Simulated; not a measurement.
# La2Ir: from a guess to a relaxed structure, part 2 of 2

Where does this trial cell of La2Ir go when cell and atoms are let free?

DFT PBE, scalar-relativistic, plane waves, PAW.

## 5. Relaxation on the finer mesh

The end of the coarse run is made exact in the group found at a tolerance of 0.06 Å and reduced to its primitive cell.

input.yaml

```yaml
crystal:
  lattice:
    - [5.3132794401, 0.0, 0.0]
    - [-2.65663972, 4.6014349725, 0.0]
    - [0.0, 0.0, 3.0192869996]
  atoms:
    - { symbol: La, position: [0.6666666667, 0.3333333333, 0.0] }
    - { symbol: La, position: [0.3333333333, 0.6666666667, 0.0] }
    - { symbol: Ir, position: [0.0, 0.0, 0.0] }
basis:
  ecutwfc: 420
kpoints:
  mp_grid: { grid: [12, 12, 16] }
hamiltonian:
  xc: pbe
scf:
  occupations: { method: gaussian, width: 0.1 }
output:
  forces: true
  stress: true
  eigenvalues: true
  write_density: true
  write_potential: true
  elf: true
  volumetric_format: npy
relax:
  adjacent_minimum: "off"
  f_tol: 0.01
  max_steps: 80
  cell: { stress_tol: 0.05 }
```

Command:

```
dft run input.yaml --threads 1 --pin off --max-ram 2048MiB --backend cpu --events-out ev --progress --plain --runs-dir out
```

Log:

```text
Warning: RAYON_NUM_THREADS=1 ignored (pool sized by the plan → 1); use --threads N
Engine: dft, x86_64-unknown-linux-gnu
Pseudopotentials: kind: paw
Pseudopotential: La, paw, valence charge 11, recommended cutoff 420 eV (normal), La.paw
Pseudopotential: Ir, paw, valence charge 17, recommended cutoff 420 eV (normal), Ir.paw
Functional definition: PBE
  parameter kappa = 0.804
  parameter beta = 0.06672455060314922
  exchange = pbe_x(kappa = kappa, mu = beta*pi^2/3)
  correlation = pbe_c(beta = beta)
Crystal: 3 atoms, lattice volume = 73.818 Å³
Basis set: ecut = 420 eV, 1445 PW (Γ), exchange–correlation on 72×72×48 points (8 copies of the dense FFT grid, shifted against one another)
Bands: 24, of which v1, the nominal top of the filled ones, is band 20 counted from 1 (19 counted from 0)
Symmetry: 24 space group operations
Space group: P6/mmm (ITA 191), of the structure as read, at distance tolerance 4.2e-5 Å
k-points: 171 of 2304
Non-local potential: La, projectors of the file, l = 0: 3, l = 1: 2, l = 2: 2, l = 3: 3
Non-local potential: Ir, projectors of the file, l = 0: 3, l = 1: 2, l = 2: 2, l = 3: 1
PAW form: soft (Blöchl's): semilocal exchange-correlation on the pseudo side does not see the compensation charge
PAW one-centre angular grid: La, 590 points (default); XC on 64 Gauss nodes
PAW one-centre angular grid: Ir, 590 points (default); XC on 64 Gauss nodes
Initial density: superposition of atomic densities (neutral atoms: chi_scale 0, normalization atom), corrected by the library's trained network
Initial wavefunctions: pseudopotential atomic-orbital guess
Functional: x = pbe(κ = 0.804, μ = 0.2195149727645171), c = pbe(β = 0.06672455060314922)
SCF iter   1: F=—  HF=-24434.762266 eV  |F-HF|=—  |Δ(HF+E_count)|=         —  Δρ=8.13e-3  dr2=5.12e-2  ethr=1.77e-3  ⟨swp⟩=4.9  Hψ=17949  notcnv=0
preconditioner: auto → Kerker (q_TF=auto, 2.453 Å⁻¹)  [metal: Δε(μ)=0.004 eV  Ē_g=9.532 eV  σ=0.100 eV  W_gap=0.02  n_scr=14 (ndim 8)  ℏωp=22.5 eV  f_vac=0.000  D(μ)=3.29/eV (n_scr^D=32)]
SCF iter   2: F=—  HF=-24434.759315 eV  |F-HF|=—  |Δ(HF+E_count)|=   2.95e-3  Δρ=4.25e-3  dr2=1.16e-2  ethr=1.31e-4  ⟨swp⟩=2.3  Hψ=8123  notcnv=0  defer=28
SCF iter   3: F=—  HF=-24434.759303 eV  |F-HF|=—  |Δ(HF+E_count)|=   1.25e-5  Δρ=9.46e-4  dr2=6.29e-4  ethr=2.97e-5  ⟨swp⟩=2.5  Hψ=6891  notcnv=0  defer=28
SCF iter   4: F=—  HF=-24434.759418 eV  |F-HF|=—  |Δ(HF+E_count)|=   1.16e-4  Δρ=2.10e-4  dr2=4.14e-5  ethr=1.61e-6  ⟨swp⟩=2.3  Hψ=6494  notcnv=0  defer=28
SCF iter   5: F=—  HF=-24434.759390 eV  |F-HF|=—  |Δ(HF+E_count)|=   2.86e-5  Δρ=4.69e-5  dr2=1.77e-6  ethr=1.06e-7  ⟨swp⟩=2.2  Hψ=5845  notcnv=0  defer=28
SCF iter   6: F=-24434.759390 eV  HF=-24434.759390 eV  |F-HF|=1.58e-8  |Δ(HF+E_count)|=   2.69e-7  Δρ=9.67e-6  dr2=8.70e-8  ethr=2.56e-10  ⟨swp⟩=11.7  Hψ=37426  notcnv=0
SCF 1 converged in 6 iterations: F = -24434.759390 eV  dr2 = 8.70e-8
relax step   1: F+E_penalty+E_count = -24434.75939014 eV  Δ(F+E_penalty+E_count) = +0.000e0 eV  max|allowed force component| = 4.163e-17 eV/Å  Δτ_max = 0.0000 Å  P = +0.237 GPa  Ω = 73.818 Å³  (6 SCF iters, dr2 threshold 1.00e-7 eV, accepted)
Crystal: 3 atoms, lattice volume = 74.460 Å³
Initial density: handed on by an earlier stage of this run
Initial wavefunctions: those handed on with the density
iter 1 solved again at ethr=8.17e-5 eV; its pass at ethr=3.10e-3 eV (dr2=3.19e-2 eV) is discarded
SCF iter   1: F=—  HF=-24434.769140 eV  |F-HF|=—  |Δ(HF+E_count)|=         —  Δρ=3.79e-3  dr2=3.22e-2  ethr=8.17e-5  ⟨swp⟩=1.3  Hψ=28096  notcnv=0
preconditioner: auto → Kerker (q_TF=auto, 2.450 Å⁻¹)  [metal: Δε(μ)=0.010 eV  Ē_g=9.544 eV  σ=0.100 eV  W_gap=0.06  n_scr=14 (ndim 8)  ℏωp=22.4 eV  f_vac=0.000  D(μ)=3.46/eV (n_scr^D=32)]
SCF iter   2: F=—  HF=-24434.765811 eV  |F-HF|=—  |Δ(HF+E_count)|=   3.33e-3  Δρ=1.57e-3  dr2=5.67e-3  ethr=8.17e-5  ⟨swp⟩=1.0  Hψ=4108  notcnv=0
SCF iter   3: F=—  HF=-24434.764942 eV  |F-HF|=—  |Δ(HF+E_count)|=   8.70e-4  Δρ=3.29e-4  dr2=1.28e-4  ethr=1.45e-5  ⟨swp⟩=2.2  Hψ=5838  notcnv=0
SCF iter   4: F=—  HF=-24434.764875 eV  |F-HF|=—  |Δ(HF+E_count)|=   6.61e-5  Δρ=7.75e-5  dr2=6.15e-6  ethr=3.29e-7  ⟨swp⟩=2.4  Hψ=7189  notcnv=0
SCF iter   5: F=—  HF=-24434.764875 eV  |F-HF|=—  |Δ(HF+E_count)|=   4.90e-7  Δρ=2.13e-5  dr2=4.84e-7  ethr=1.58e-8  ⟨swp⟩=2.3  Hψ=6409  notcnv=0
SCF iter   6: F=-24434.764875 eV  HF=-24434.764875 eV  |F-HF|=4.04e-9  |Δ(HF+E_count)|=   1.47e-9  Δρ=4.42e-6  dr2=1.51e-8  ethr=7.69e-10  ⟨swp⟩=12.1  Hψ=35469  notcnv=0
the search or the solves at the SCF's close seem to have found levels that the self-consistency loop had missed (the run counts 1). By its estimate they hold under 1e-12 electrons; where the run keeps them, the occupations were computed again with them
SCF 2 converged in 6 iterations: F = -24434.764875 eV  dr2 = 1.51e-8
  Residual-converged pass: ⟨swp⟩=1.0  Hψ=4788  notcnv=0  max |occ|·‖R‖ = 7.1e-9 eV (tolerance 1.0e-8 eV)  dr2=1.51e-8  dr2_onsite=7.45e-10  max |Δocc| = 1.2e-10
relax step   2: F+E_penalty+E_count = -24434.76487498 eV  Δ(F+E_penalty+E_count) = -5.485e-3 eV  max|allowed force component| = 1.234e-17 eV/Å  Δτ_max = 0.0000 Å  P = +0.133 GPa  Ω = 74.460 Å³  energy of the carried Pulay correction = -8.425e-5 eV  (6 SCF iters, dr2 threshold 3.00e-7 eV, accepted)
Crystal: 3 atoms, lattice volume = 74.617 Å³
iter 1 solved again at ethr=5.54e-7 eV; its pass at ethr=3.10e-3 eV (dr2=2.16e-4 eV) is discarded
SCF iter   1: F=—  HF=-24434.765097 eV  |F-HF|=—  |Δ(HF+E_count)|=         —  Δρ=4.33e-4  dr2=3.07e-4  ethr=5.54e-7  ⟨swp⟩=2.1  Hψ=26710  notcnv=0
preconditioner: auto → Kerker (q_TF=auto, 2.449 Å⁻¹)  [metal: Δε(μ)=0.007 eV  Ē_g=9.529 eV  σ=0.100 eV  W_gap=0.04  n_scr=14 (ndim 8)  ℏωp=22.3 eV  f_vac=0.000  D(μ)=3.43/eV (n_scr^D=32)]
SCF iter   2: F=—  HF=-24434.765058 eV  |F-HF|=—  |Δ(HF+E_count)|=   3.87e-5  Δρ=1.88e-4  dr2=5.43e-5  ethr=5.54e-7  ⟨swp⟩=1.7  Hψ=4413  notcnv=0
SCF iter   3: F=—  HF=-24434.765004 eV  |F-HF|=—  |Δ(HF+E_count)|=   5.43e-5  Δρ=5.10e-5  dr2=3.71e-6  ethr=1.39e-7  ⟨swp⟩=2.4  Hψ=5976  notcnv=0
SCF iter   4: F=—  HF=-24434.765003 eV  |F-HF|=—  |Δ(HF+E_count)|=   1.05e-6  Δρ=1.16e-5  dr2=1.63e-7  ethr=9.50e-9  ⟨swp⟩=2.1  Hψ=7075  notcnv=0
iter 5 did not close the SCF: its close was put off for the readings that it lacked (scf_convergence_deferred on its scf_iter line)
SCF iter   5: F=-24434.765003 eV  HF=-24434.765003 eV  |F-HF|=1.04e-9  |Δ(HF+E_count)|=   2.68e-8  Δρ=2.63e-6  dr2=5.96e-9  ethr=4.17e-10  ⟨swp⟩=2.0  Hψ=5837  notcnv=0
SCF iter   6: F=-24434.765003 eV  HF=-24434.765003 eV  |F-HF|=7.28e-12  |Δ(HF+E_count)|=  5.82e-10  Δρ=5.16e-7  dr2=1.97e-10  ethr=1.53e-11  ⟨swp⟩=7.1  Hψ=27957  notcnv=0
SCF 3 converged in 6 iterations: F = -24434.765003 eV  dr2 = 1.97e-10
relax step   3: F+E_penalty+E_count = -24434.76500279 eV  Δ(F+E_penalty+E_count) = -1.278e-4 eV  max|allowed force component| = 8.635e-17 eV/Å  Δτ_max = 0.0000 Å  P = -0.079 GPa  Ω = 74.617 Å³  energy of the carried Pulay correction = -1.003e-4 eV  (6 SCF iters, dr2 threshold 1.59e-7 eV, accepted)
Crystal: 3 atoms, lattice volume = 74.532 Å³
iter 1 solved again at ethr=4.13e-7 eV; its pass at ethr=3.10e-3 eV (dr2=1.61e-4 eV) is discarded
SCF iter   1: F=—  HF=-24434.765091 eV  |F-HF|=—  |Δ(HF+E_count)|=         —  Δρ=2.75e-4  dr2=1.69e-4  ethr=4.13e-7  ⟨swp⟩=1.0  Hψ=22598  notcnv=0
preconditioner: auto → Kerker (q_TF=auto, 2.449 Å⁻¹)  [metal: Δε(μ)=0.001 eV  Ē_g=9.530 eV  σ=0.100 eV  W_gap=0.01  n_scr=14 (ndim 8)  ℏωp=22.3 eV  f_vac=0.000  D(μ)=3.43/eV (n_scr^D=32)]
SCF iter   2: F=—  HF=-24434.765078 eV  |F-HF|=—  |Δ(HF+E_count)|=   1.37e-5  Δρ=1.02e-4  dr2=2.55e-5  ethr=4.13e-7  ⟨swp⟩=1.0  Hψ=4130  notcnv=0
SCF iter   3: F=—  HF=-24434.765036 eV  |F-HF|=—  |Δ(HF+E_count)|=   4.21e-5  Δρ=2.48e-5  dr2=6.97e-7  ethr=6.54e-8  ⟨swp⟩=2.1  Hψ=6683  notcnv=0
SCF iter   4: F=—  HF=-24434.765033 eV  |F-HF|=—  |Δ(HF+E_count)|=   2.21e-6  Δρ=6.89e-6  dr2=7.89e-8  ethr=1.79e-9  ⟨swp⟩=2.0  Hψ=7222  notcnv=0
iter 5 did not close the SCF: its close was put off for the readings that it lacked (scf_convergence_deferred on its scf_iter line)
SCF iter   5: F=-24434.765033 eV  HF=-24434.765033 eV  |F-HF|=1.96e-9  |Δ(HF+E_count)|=   7.88e-9  Δρ=1.98e-6  dr2=3.99e-9  ethr=2.02e-10  ⟨swp⟩=2.1  Hψ=5833  notcnv=0
SCF iter   6: F=-24434.765033 eV  HF=-24434.765033 eV  |F-HF|=6.95e-10  |Δ(HF+E_count)|=  6.04e-10  Δρ=7.70e-7  dr2=8.71e-10  ethr=1.02e-11  ⟨swp⟩=6.2  Hψ=26476  notcnv=0
SCF 4 converged in 6 iterations: F = -24434.765033 eV  dr2 = 8.71e-10
relax step   4: F+E_penalty+E_count = -24434.76503339 eV  Δ(F+E_penalty+E_count) = -3.060e-5 eV  max|allowed force component| = 5.089e-17 eV/Å  Δτ_max = 0.0000 Å  P = -0.002 GPa  Ω = 74.532 Å³  energy of the carried Pulay correction = -9.075e-5 eV  (6 SCF iters, dr2 threshold 2.08e-8 eV, accepted)
Initial wavefunctions: pseudopotential atomic-orbital guess (no wavefunctions were taken with the density)
iter 1 solved again at ethr=3.49e-7 eV; its pass at ethr=3.10e-3 eV (dr2=1.36e-4 eV) is discarded
SCF iter   1: F=—  HF=-24434.765130 eV  |F-HF|=—  |Δ(HF+E_count)|=         —  Δρ=7.92e-5  dr2=1.38e-7  ethr=3.49e-7  ⟨swp⟩=3.8  Hψ=30839  notcnv=0
eigensolver tolerance schedule: the retry pair's looser diagonalisation over-reported the residual by 982.38 of it (diagonalisation noise at 0.12 of the residual, at the tolerance the schedule requests for it); recorded, not acted on — ethr = c·dr2/N_el stays at c = 1.0e-1
preconditioner: auto → Kerker (q_TF=auto, 2.449 Å⁻¹)  [metal: Δε(μ)=0.005 eV  Ē_g=9.531 eV  σ=0.100 eV  W_gap=0.03  n_scr=14 (ndim 8)  ℏωp=22.3 eV  f_vac=0.000  D(μ)=3.43/eV (n_scr^D=32)]
SCF iter   2: F=—  HF=-24434.765107 eV  |F-HF|=—  |Δ(HF+E_count)|=   2.32e-5  Δρ=4.01e-5  dr2=3.39e-8  ethr=3.55e-10  ⟨swp⟩=2.7  Hψ=7791  notcnv=0
SCF iter   3: F=—  HF=-24434.765112 eV  |F-HF|=—  |Δ(HF+E_count)|=   5.37e-6  Δρ=1.08e-6  dr2=1.83e-10  ethr=8.70e-11  ⟨swp⟩=2.2  Hψ=6701  notcnv=0
iter 4 did not close the SCF: its close was put off for the readings that it lacked (scf_convergence_deferred on its scf_iter line)
SCF iter   4: F=-24434.765112 eV  HF=-24434.765112 eV  |F-HF|=1.09e-11  |Δ(HF+E_count)|=   2.66e-9  Δρ=1.49e-7  dr2=6.88e-12  ethr=1.00e-12  ⟨swp⟩=2.1  Hψ=6957  notcnv=0
iter 5 did not close the SCF: its close was put off for the readings that it lacked (scf_convergence_deferred on its scf_iter line)
SCF iter   5: F=-24434.765112 eV  HF=-24434.765112 eV  |F-HF|=0.00e0  |Δ(HF+E_count)|=  3.64e-12  Δρ=2.54e-8  dr2=2.82e-13  ethr=1.00e-12  ⟨swp⟩=1.0  Hψ=4104  notcnv=0
iter 6 did not close the SCF: its close was put off for the readings that it lacked (scf_convergence_deferred on its scf_iter line)
SCF iter   6: F=-24434.765112 eV  HF=-24434.765112 eV  |F-HF|=2.18e-11  |Δ(HF+E_count)|=  1.46e-11  Δρ=5.88e-9  dr2=4.29e-14  ethr=1.00e-12  ⟨swp⟩=1.0  Hψ=4104  notcnv=0
iter 7 did not close the SCF: its close was put off for the readings that it lacked (scf_convergence_deferred on its scf_iter line)
SCF iter   7: F=-24434.765112 eV  HF=-24434.765112 eV  |F-HF|=7.28e-12  |Δ(HF+E_count)|=  2.18e-11  Δρ=2.26e-9  dr2=5.44e-15  ethr=1.00e-12  ⟨swp⟩=1.0  Hψ=4104  notcnv=0
SCF iter   8: F=-24434.765112 eV  HF=-24434.765112 eV  |F-HF|=7.28e-12  |Δ(HF+E_count)|=  1.46e-11  Δρ=6.27e-10  dr2=3.37e-16  ethr=1.00e-12  ⟨swp⟩=3.8  Hψ=15884  notcnv=0
SCF 5 converged in 8 iterations: F = -24434.765112 eV  dr2 = 3.37e-16
relax step   5: F+E_penalty+E_count = -24434.76511202 eV  Δ(F+E_penalty+E_count) = -7.863e-5 eV  max|allowed force component| = 4.472e-17 eV/Å  Δτ_max = 0.0000 Å  P = -0.003 GPa  Ω = 74.532 Å³  stress off target by 5.69e-3 GPa  SCF on the basis re-selected at this cell (its energy is not comparable with the rows above)  (8 SCF iters)
basis re-selected at this cell: Δ(F+E_penalty+E_count) = -7.863e-5 eV, ΔP = -0.002 GPa vs the last step (what re-selecting the basis moved, of the pressure what is left beyond the Pulay correction that the steps carried, after the strain that the cell walked since its last selection, with what the two solves' SCF thresholds leave and, on support functions, any second-order correction that the steps lacked; it is no measure of the basis error at this ecutwfc). This SCF's stress stands 5.69e-3 GPa from its target on what of the cell is left free (relax.cell.stress_tol is 5.00e-2 GPa) and its largest allowed force component is 4.47e-17 eV/Å (relax.f_tol is 1.00e-2 eV/Å): within both
SCF converged after 8 iterations
Free energy (F): -24434.765112 eV
Harris-Foulkes:  -24434.765112 eV  (|F-HF|=7.28e-12)
Internal energy: -24434.747958 eV  (E = F + TS)
E sigma→0 (E₀):  -24434.756535 eV
Entropy (-TS):   -0.017154 eV (-5.718 meV/atom)
Fermi energy:    15.792985 eV
--- Per-component energies (eV) ---
  E_band       = -214.227234
  E_kinetic    = 1018.227741
  E_local      = -2385.921861  (includes V_loc(G=0)·N_el)
  E_nonlocal   = 267.943747
  E_hartree    = 922.404900
  E_xc         = -548.898546
  E_vxc        = -598.529016  (∫ρ·V_xc dr)
  E_paw        = -20058.532766  (= ΣΔE_a)
  E_vpaw       = -360.757718  (= ΣTr[D̂ρ^β])
  E_aug_tail   = 0.000074  (compensation charges beyond the density's cutoff)
  E_ewald      = -3649.971246
  E_smearing   = -0.017154  (= −TS)
  E_closure    = 0.000000  (closes the sum)
  Σ components = -24434.765112   (vs F -24434.765112, Δ=0.00e0)
--- Forces (eV/Å), atoms counted from 1 ---
  atom   1  La     0.00000000     0.00000000     0.00000000
  atom   2  La    -0.00000000    -0.00000000     0.00000000
  atom   3  Ir     0.00000000     0.00000000     0.00000000
  max |Σ_I F_I| component: 9.25e-18 eV/Å
--- Stress (GPa, compression-positive) ---
       -0.002075      -0.000000       0.000000
       -0.000000      -0.002075       0.000000
        0.000000       0.000000      -0.005691
  P = ⅓ Tr σ = -0.0033 GPa (-0.033 kbar)
--- Band table (eV; the first three rows and the last of 171) ---
  k-point 0: bands = ["-75.6376", "-32.5304", "-32.5304", "-32.4823", "-17.2455", "-16.4406", "-1.8988", "-1.8988", "0.2552", "0.2552", "0.8578", "1.4396", "10.7114", "12.6529", "14.0762", "14.0762", "14.6783", "14.9690", "14.9690", "15.6943", "15.6943", "16.4603", "17.3410", "17.4392"]
  k-point 1: bands = ["-75.6375", "-32.5301", "-32.5301", "-32.4864", "-17.2270", "-16.4227", "-1.8802", "-1.8802", "0.2712", "0.2712", "0.6915", "1.2924", "10.7998", "12.7251", "14.0850", "14.0850", "14.7630", "14.7630", "14.9255", "15.8712", "15.8712", "16.6899", "17.3147", "17.3147"]
  k-point 2: bands = ["-75.6371", "-32.5291", "-32.5291", "-32.4980", "-17.1735", "-16.3711", "-1.8266", "-1.8266", "0.2443", "0.3171", "0.3171", "0.8920", "11.0426", "12.9335", "14.1103", "14.1103", "14.3732", "14.3732", "15.6155", "16.1814", "16.1814", "16.8599", "16.8599", "17.2605"]
  k-point 170: bands = ["-75.6340", "-32.5887", "-32.5213", "-32.5213", "-16.3388", "-16.3388", "-2.1019", "-2.1019", "-1.6771", "-0.3126", "-0.3126", "1.1503", "12.5930", "12.5930", "12.6384", "12.9368", "13.1896", "13.1896", "16.4068", "16.4068", "16.9639", "17.3059", "17.6228", "17.6228"]
--- Relaxed structure (4 steps of the walk, 4 accepted, 1 SCFs on fresh bases) ---
  F+E_penalty+E_count = -24434.76511202 eV   max|allowed force component| = 4.472e-17 eV/Å   (the final SCF, on the basis selected at the relaxed cell)
  cell:  # Å, volume = 74.5316 Å³
    - [5.299788310708985, -2.8794306409975203e-11, 0.0]
    - [-2.649894155329556, 4.589751311768194, 0.0]
    - [0.0, 0.0, 3.0640302526049368]
  atoms:
    - { symbol: La, position: [0.6666666666666669, 0.3333333333333334, 0.0] }
    - { symbol: La, position: [0.33333333333333337, 0.6666666666666669, 0.0] }
    - { symbol: Ir, position: [-3.2551630248461166e-35, 1.947419468101226e-35, 0.0] }
```

Wall time 56 s (1 thread of Intel Xeon 6975P-C (Granite Rapids), shared host); peak memory 0.62 GiB.

Step by step:

```csv
step,energy from step 1 (eV/cell),largest force component (eV/Å),pressure (GPa),volume (Å³)
1,0.0000,0.0000,0.24,73.82
2,-0.0055,0.0000,0.13,74.46
3,-0.0056,0.0000,-0.08,74.62
4,-0.0056,0.0000,0.00,74.53
5,-0.0057,0.0000,0.00,74.53
```

Step 1 is the start. Step 5 repeats the geometry before it on a plane-wave basis chosen anew for that cell, so its energy need not be comparable with the rows above.

|  | before | after | change |
| --- | --- | --- | --- |
| a (Å) | 5.313 | 5.300 | -0.3 % |
| b (Å) | 5.313 | 5.300 | -0.3 % |
| c (Å) | 3.019 | 3.064 | +1.5 % |
| volume (Å³/atom) | 24.61 | 24.84 | +1.0 % |
| shortest distance (Å) | 3.019 | 3.060 | +1.3 % |
| space group (0.01 Å) | P6/mmm | P6/mmm | same |

Forces and stress were held to the start's 24 operations: a distortion of lower symmetry was not tested.

Density in a lattice plane of the grid's cell (edges 5.30 and 5.30 Å, at 0.000 of the third edge), which holds La and Ir.

Ten even steps from ' ' (0.18 e/Å³) to '@' (8.96 e/Å³):
```
@@%%++::                                ::++%%@@
**==..                                ..::++####
::..              ......                ..::----
              ............                ....  
            ..............                      
          ................                      
        ................                        
        ................                        
        ..............                          
        ..........              ..........      
                            ..............      
                          ................      
                          ................      
                        ................        
                        ..............          
    ....                ............            
::----::..                ......              ..
**####++::..                                ..==
@@@@%%++::                                ::++%%
@@@@##==..                              ..==##@@
```
Columns run along the first of these edges and rows up along the second, over one cell in 24 and 20 even steps from the bottom left corner. Atoms in the plane (fractional): La at (0.67, 0.33), La at (0.33, 0.67), Ir at (1.00, 0.00).

ELF in the same plane.

Ten even steps from '0' (0.02) to '9' (0.83):
```
677544322222221123446776
775433234677753223446777
644332479999985223345677
443335899899985223444444
432358974358985223444344
322589720038984223333333
113798400169962122222222
115998413699731123444321
026999778996311367887641
025899999852125899999852
014678876311369987799962
112344432113799631489951
122222222126996100489731
333333332248983002798522
444344432258985347985323
444444432258999899853334
677654332258999997423344
777764432235777643233457
667764432112222222344577
357754432110001123445775
```
Columns run along the first of these edges and rows up along the second, over one cell in 24 and 20 even steps from the bottom left corner. Atoms in the plane (fractional): La at (0.67, 0.33), La at (0.33, 0.67), Ir at (1.00, 0.00).

Both are smooth fields of the valence electrons: close to the nuclei they are not physical.

## 6. Changing settings: pseudopotentials.kind nc, pseudopotentials.accuracy standard

input.yaml

```yaml
crystal:
  lattice:
    - [5.2997883107, 0.0, 0.0]
    - [-2.6498941553, 4.5897513118, 0.0]
    - [0.0, 0.0, 3.0640302526]
  atoms:
    - { symbol: La, position: [0.6666666667, 0.3333333333, 0.0] }
    - { symbol: La, position: [0.3333333333, 0.6666666667, 0.0] }
    - { symbol: Ir, position: [0.0, 0.0, 0.0] }
basis:
  ecutwfc: 420
kpoints:
  mp_grid: { grid: [12, 12, 16] }
hamiltonian:
  xc: pbe
  pseudopotentials: { kind: nc, accuracy: standard }
scf:
  occupations: { method: gaussian, width: 0.1 }
output:
  forces: true
  eigenvalues: true
  stress: true
```

Command:

```
dft run input.yaml --threads 1 --pin off --max-ram 2048MiB --backend cpu --events-out ev --progress --plain --runs-dir out
```

Log (excerpt; [...] marks lines left out):

```text
Warning: basis.ecutwfc = 420 eV is below the records' recommended 1496.626244 eV, and the density's cutoff is lower with it unless basis.ecutrho_ratio is high enough to keep the records' density cutoff: compare with a run at a higher cutoff
Warning: RAYON_NUM_THREADS=1 ignored (pool sized by the plan → 1); use --threads N
[...]
Pseudopotentials: kind: nc
Pseudopotential: La, nc, valence charge 11, recommended cutoff 1496.626244 eV (normal), La.nc.paw (PseudoDojo's, or run here from an input of PseudoDojo's; its table is named by hamiltonian.pseudopotentials.accuracy)
[...]
Free energy (F): -5038.818448 eV
[...]
E sigma→0 (E₀):  -5038.811015 eV
Entropy (-TS):   -0.014866 eV (-4.955 meV/atom)
Fermi energy:    16.095136 eV
[...]
--- Forces (eV/Å), atoms counted from 1 ---
  atom   1  La     0.00000000     0.00000000     0.00000000
  atom   2  La    -0.00000000    -0.00000000     0.00000000
  atom   3  Ir     0.00000000    -0.00000000     0.00000000
[...]
--- Stress (GPa, compression-positive) ---
        5.342043      -0.000000       0.000000
       -0.000000       5.342043       0.000000
        0.000000       0.000000       4.072971
  P = ⅓ Tr σ = 4.9190 GPa (49.190 kbar)
--- Band table (eV; the first three rows and the last of 171) ---
[... band rows left out ...]
[...]
```

Run time: 11 s. Hardware: 1 thread of Intel Xeon 6975P-C (Granite Rapids), shared host; peak memory 0.48 GiB.

```csv
run,ending,energy change,pressure (GPa),gap (eV),force (eV/Å),cycles,time
step 5,converged,-,0.0,0.00,0.00,-,56 s
variant,converged,not comparable,4.9,0.00,0.00,11,11 s
```

A change of potentials puts the total energy on another scale; the pressure goes from 0.0 to 4.9 GPa. The cutoff is far under what these potentials recommend, so these values carry a basis error that can be large.

## 7. What came out

What follows sums up all 2 parts. Changes of volume or cell count from the first structure of part 1.

| quantity | value |
| --- | --- |
| symmetry at the end (tolerance 0.05 Å) | space group P6/mmm (No. 191) |
| conventional cell | a = 5.300 Å, b = 5.300 Å, c = 3.064 Å, α = 90.00°, β = 90.00°, γ = 120.00° |
| volume | 24.84 Å³/atom |
| energy over the elements | +0.25 eV/atom |
| gap on the mesh | none (metal) |

The space group P6/mmm (No. 191) is kept, and the volume per atom shrinks by 8.4 % from the first guess. The formation energy is positive, so the separate elements lie lower. No finished test with a distortion of lower symmetry is shown, so the end may be a saddle point. Spin-orbit coupling is left out for Ir, La.
